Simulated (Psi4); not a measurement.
**HF/6-31G(d) (spherical functions) run of AlBH2OF2 (SMILES O[B](F)[AlH][F])**

What is the vertical singlet–triplet gap of AlBH2OF2 at HF/6-31G* (spherical functions)? 

The calculation is run with Psi4 1.11.

2 further runs of the same task are left out: 2 set aside as unsound or not needed.

## (1) The structure to begin with

AlBH2OF2 has 7 atoms, charge 0, and is taken as a singlet. As SMILES, `O[B](F)[AlH][F]`. The shape is that of a PBE0-D4/def2-TZVP optimisation. This is one conformer, not always the lowest.

Bond lengths: O1–B2 1.351 Å, B2–F3 1.331 Å, B2–Al4 2.153 Å, Al4–F5 1.661 Å, O1–H6 0.961 Å, Al4–H7 1.580 Å. Angles: O1–B2–F3 115.5°, O1–B2–Al4 122.4°, F3–B2–Al4 122.1°, B2–Al4–F5 111.0°, B2–O1–H6 113.4°, B2–Al4–H7 132.2°, F5–Al4–H7 116.8°.

## (2) A single-point energy at HF/6-31G(d) (spherical functions)

The input, run.py:

```python
import psi4

psi4.set_memory('2200 MB')
psi4.set_num_threads(1)
psi4.core.set_output_file('output.dat', False)

mol = psi4.geometry("""
0 1
O      0.462300    -0.166500     1.769000
B      0.511800    -0.675600     0.519100
F      1.170800    -1.824800     0.394500
Al    -0.411500     0.301600    -1.162100
F     -1.152700     1.713100    -0.697800
H     -0.019900     0.662300     1.825000
H     -0.499600    -0.078200    -2.693300
units angstrom
symmetry c1
""")

psi4.set_options({
    'reference': 'rhf',
    'puream': True,
    'e_convergence': 1e-09,
    'd_convergence': 1e-08,
    'scf_type': 'pk',
})

e, wfn = psi4.energy('hf/6-31G*', molecule=mol, return_wfn=True)
psi4.oeprop(wfn, 'LOWDIN_CHARGES', 'MAYER_INDICES', 'DIPOLE')
print(f'hf/6-31G* energy: {e:.10f} Eh')
for k, v in sorted(psi4.core.scalar_variables().items()):
    print(f'{k:45s} {v:18.10f}')
```

On the command line:

```
$ python run.py
```

output.dat:

```text
[...]
  Running in c1 symmetry.
[...]
  Nuclear repulsion =  190.104529715395870
[...]
  Multiplicity = 1
[...]
  Nalpha       = 23
  Nbeta        = 23
[...]
    Number of basis functions: 78
[...]
   @RHF iter   1:  -541.54451162827093   -1.39083e+00   6.96574e-03 ADIIS/DIIS
[...]
   @RHF iter  12:  -541.65683386365413   -1.93268e-12   3.66001e-09 DIIS
[...]
    Orbital Energies [Eh]
    ---------------------
    Doubly Occupied:
       1A    -58.483546     2A    -26.288368     3A    -26.249697
       4A    -20.589864     5A     -7.673073     6A     -4.909766
       7A     -3.225150     8A     -3.222966     9A     -3.220688
      10A     -1.600289    11A     -1.530981    12A     -1.383300
      13A     -0.800259    14A     -0.726517    15A     -0.677504
      16A     -0.665144    17A     -0.652862    18A     -0.625542
      19A     -0.614160    20A     -0.607393    21A     -0.540953
      22A     -0.507370    23A     -0.401895
[...]
  @RHF Final Energy:  -541.65683386365413
   => Energetics <=
    Nuclear Repulsion Energy =            190.1045297153958700
    One-Electron Energy =               -1133.1281570699084114
    Two-Electron Energy =                 401.3667934908584130
    Total Energy =                       -541.6568338636541284
[...]
 Multipole Moments:
 ------------------------------------------------------------------------------------
     Multipole            Electronic (a.u.)      Nuclear  (a.u.)        Total (a.u.)
 ------------------------------------------------------------------------------------
 L = 1.  Multiply by 2.5417464519 to convert [e a0] to [Debye]
 Dipole X            :          0.3754056           -0.5732381           -0.1978325
 Dipole Y            :         -0.6964161            0.9464908            0.2500747
 Dipole Z            :         -0.2127981           -0.0166682           -0.2294664
 Magnitude           :                                                    0.3928484
[...]
```

On the terminal:

```text
hf/6-31G* energy: -541.6568338637 Eh
CURRENT ENERGY                                   -541.6568338637
CURRENT REFERENCE ENERGY                         -541.6568338637
DD SOLVATION ENERGY                                 0.0000000000
HF KINETIC ENERGY                                 541.6546543656
HF POTENTIAL ENERGY                             -1083.3114882293
HF TOTAL ENERGY                                  -541.6568338637
HF VIRIAL RATIO                                     2.0000040238
NUCLEAR REPULSION ENERGY                          190.1045297154
ONE-ELECTRON ENERGY                             -1133.1281570699
PCM POLARIZATION ENERGY                             0.0000000000
PE ENERGY                                           0.0000000000
SCF ITERATION ENERGY                             -541.6568338637
SCF ITERATIONS                                     12.0000000000
SCF TOTAL ENERGY                                 -541.6568338637
TWO-ELECTRON ENERGY                               401.3667934909
```

Wall time 2.1 s (1 thread of Intel Xeon 6975P-C (Granite Rapids), shared host); peak memory 0.26 GiB.

## (3) The triplet

The input, albf2h2o.json:

```json
{
 "schema_name": "qcschema_input",
 "schema_version": 1,
 "molecule": {
  "schema_name": "qcschema_molecule",
  "schema_version": 2,
  "symbols": ["O", "B", "F", "Al", "F", "H", "H"],
  "geometry": [0.87362039, -0.3146394, 3.34292551, 0.96716183, -1.27669897, 0.98095683, 2.21249135, -3.44837223, 0.74549696, -0.7776223, 0.5699414, -2.19605073, -2.1782873, 3.23728982, -1.31865089, -0.03760555, 1.25156561, 3.44875018, -0.94410717, -0.14777658, -5.08959937],
  "molecular_charge": 0,
  "molecular_multiplicity": 3,
  "fix_symmetry": "c1",
  "fix_com": true,
  "fix_orientation": true
 },
 "driver": "energy",
 "model": {
  "method": "scf",
  "basis": "6-31G*"
 },
 "keywords": {
  "reference": "uhf",
  "puream": true,
  "e_convergence": 1e-09,
  "d_convergence": 1e-08,
  "scf_type": "pk",
  "maxiter": 100,
  "scf_properties": ["MULLIKEN_CHARGES", "DIPOLE", "WIBERG_LOWDIN_INDICES"]
 }
}
```

On the command line:

```
$ psi4 --qcschema albf2h2o.json -n 1 --memory 2200MB
```

stdout:

```text
[...]
  Running in c1 symmetry.
[...]
  Nuclear repulsion =  190.104529944184577
[...]
  Multiplicity = 3
[...]
  Nalpha       = 24
  Nbeta        = 22
[...]
    Number of basis functions: 78
[...]
   @UHF iter   1:  -541.38523289947852   -1.23155e+00   6.99516e-03 ADIIS/DIIS
[...]
   @UHF iter  17:  -541.51614655845492   -2.27374e-12   5.57531e-09 DIIS
[...]
   @S^2 Observed:                2.003347681E+00
[...]
    Orbital Energies [Eh]
    ---------------------
    Alpha Occupied:
       1A    -58.512585     2A    -26.328439     3A    -26.254624
       4A    -20.626567     5A     -7.752274     6A     -4.938422
       7A     -3.256134     8A     -3.254880     9A     -3.249495
      10A     -1.641440    11A     -1.537522    12A     -1.425074
      13A     -0.841865    14A     -0.779512    15A     -0.727717
      16A     -0.714458    17A     -0.674514    18A     -0.657011
      19A     -0.628939    20A     -0.621965    21A     -0.593701
      22A     -0.565230    23A     -0.481238    24A     -0.247685
    Alpha Virtual:
      25A      0.092086    26A      0.102960    27A      0.106553
[...]
  @UHF Final Energy:  -541.51614655845492
   => Energetics <=
    Nuclear Repulsion Energy =            190.1045299441845771
    One-Electron Energy =               -1131.7918781857019894
    Two-Electron Energy =                 400.1712016830624066
    Total Energy =                       -541.5161465584549205
  UHF NO Occupations:
  HONO-2 :   22  A 1.9993125
  HONO-1 :   23  A 1.0000000
[...]
 Multipole Moments:
 ------------------------------------------------------------------------------------
     Multipole            Electronic (a.u.)      Nuclear  (a.u.)        Total (a.u.)
 ------------------------------------------------------------------------------------
 L = 1.  Multiply by 2.5417464519 to convert [e a0] to [Debye]
 Dipole X            :         -1.0579756            1.0418061           -0.0161695
 Dipole Y            :          2.3376554           -2.2873245            0.0503309
 Dipole Z            :          3.7757283           -3.6997058            0.0760225
 Magnitude           :                                                    0.0925963
[...]
  Mulliken Charges: (a.u.)
   Center  Symbol    Alpha    Beta     Spin     Total
       1     O     4.38556  4.29441  0.09115 -0.67997
       2     B     2.62892  1.77970  0.84922  0.59138
       3     F     4.70611  4.65426  0.05184 -0.36037
       4    AL     6.64663  5.71200  0.93464  0.64137
       5     F     4.81567  4.78651  0.02916 -0.60218
       6     H     0.24594  0.25580 -0.00985  0.49826
       7     H     0.57117  0.51732  0.05385 -0.08849
   Total alpha = 24.00000, Total beta = 22.00000, Total charge = -0.00000
  Wiberg Bond Indices using Orthogonal Lowdin Orbitals:
[...]
```

The result, in JSON:

```text
{
 "driver": "energy",
 "model": {
  "method": "scf",
  "basis": "6-31G*"
 },
 "success": true,
 "return_result": -541.5161465584549,
 "properties": {
  "calcinfo_nbasis": 78,
  "calcinfo_nmo": 78,
  "calcinfo_nalpha": 24,
  "calcinfo_nbeta": 22,
  "calcinfo_natom": 7,
  "nuclear_repulsion_energy": 190.10452994418458,
  "return_energy": -541.5161465584549,
  "scf_one_electron_energy": -1131.791878185702,
  "scf_two_electron_energy": 400.1712016830624,
  "scf_dipole_moment": [-0.01616947247785694, 0.050330877681320274, 0.076022523070288],
  "scf_total_energy": -541.5161465584549,
  "scf_iterations": 17
 }
}
```

It took 2.3 s on 1 thread of Intel Xeon 6975P-C (Granite Rapids), shared host; peak memory 0.26 GiB.

## (4) Results

At HF/6-31G* (spherical functions):

| quantity | value |
| --- | --- |
| singlet: total energy | -541.65683 Eh |
| singlet: dipole moment | 1.00 D |
| singlet: HOMO energy | -10.94 eV |
| singlet: LUMO energy | 0.83 eV |
| singlet: HOMO–LUMO gap | 11.77 eV |
| triplet: total energy | -541.51615 Eh |
| triplet: dipole moment | 0.24 D |
| triplet: HOMO energy (highest over α and β) | -6.74 eV |
| triplet: LUMO energy (lowest over α and β) | -1.68 eV |
| triplet: ⟨S²⟩ | 2.003 |
| vertical energy of the triplet above the singlet | 3.828 eV |

In words: At this shape the triplet lies 3.83 eV (369 kJ/mol) above the singlet. Mulliken charges (triplet) run from -0.68 on O1 to +0.64 on Al4.
